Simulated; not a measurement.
# Si2H5OF: an energy map over two coordinates

The runs use an electronic-structure code; RHF/def2-TZVP.

**1. Starting geometry**

SMILES `F[SiH2]O[SiH3]`, 9 atoms, charge 0, spin multiplicity 1.

Atoms are counted from 1 here; the program's logs count them from 0.

Bond lengths: F1–Si2 1.634 Å, Si2–O3 1.656 Å, Si2–H5 1.493 Å, Si2–H6 1.500 Å, O3–Si4 1.682 Å, Si4–H7 1.501 Å, Si4–H8 1.503 Å, Si4–H9 1.506 Å. Angles: F1–Si2–O3 109.7°, F1–Si2–H5 108.0°, F1–Si2–H6 107.1°, O3–Si2–H5 108.0°, O3–Si2–H6 110.4°, H5–Si2–H6 113.6°, Si2–O3–Si4 143.2°, O3–Si4–H7 107.7°, O3–Si4–H8 110.0°, O3–Si4–H9 110.2°, H7–Si4–H8 109.7°, H7–Si4–H9 109.8°, H8–Si4–H9 109.4°.

As a file:

```
F    -1.70498    1.15502   -1.37381
Si   -0.17539    1.33215   -0.82686
O     0.42988   -0.14169   -0.37405
Si    0.29938   -1.35349    0.78443
H     0.66059    1.84720   -1.95195
H    -0.23253    2.25763    0.35172
H     1.59530   -2.10970    0.80246
H    -0.82641   -2.28374    0.43094
H     0.04266   -0.74988    2.13991
```

This geometry comes from a loose relaxation at PBE in a small basis, which is not shown.

**3. Setting up the map**

- angle Si2–O3–Si4 (carried through 180): 13 values from 140.0 to 220.0 °
- change of the bonds O3–Si2, O3–Si4, all alike: 13 values from −0.177 to 0.273 Å

Nothing else is relaxed (all other coordinates rigid). Energies count from the relaxed molecule at the same level. Points are written as (first, second).

(The set-up runs are not shown.)

**4. Point (206.7°, 0.236 Å)**

input.yaml

```yaml
crystal:
  periodic: [false, false, false]
  atoms:
    - { symbol: F, position_ang: [-0.956753, 1.705303, -1.906139] }
    - { symbol: Si, position_ang: [0.36742, 1.520786, -1.07869] }
    - { symbol: O, position_ang: [0.228009, 0.007017, -0.057633] }
    - { symbol: Si, position_ang: [0.908639, -1.524566, 0.735637] }
    - { symbol: H, position_ang: [1.471772, 1.383835, -2.031765] }
    - { symbol: H, position_ang: [0.521061, 2.702735, -0.224659] }
    - { symbol: H, position_ang: [2.297524, -1.716712, 0.286798] }
    - { symbol: H, position_ang: [0.097355, -2.690415, 0.347134] }
    - { symbol: H, position_ang: [0.882796, -1.374802, 2.201402] }
basis:
  gaussian: { orbitals: def2-TZVP }
hamiltonian:
  xc: hf
output:
  forces: true
```

Started as:

```sh
$ dft run input.yaml --threads 1 --pin off --max-ram 2560MiB --backend cpu --events-out ev --progress --plain --runs-dir out
```

What time and memory should one allow on 1 thread of Intel Xeon Platinum 8488C (Sapphire Rapids), shared host?

About 2.9 s, with a peak of 0.34 GiB.
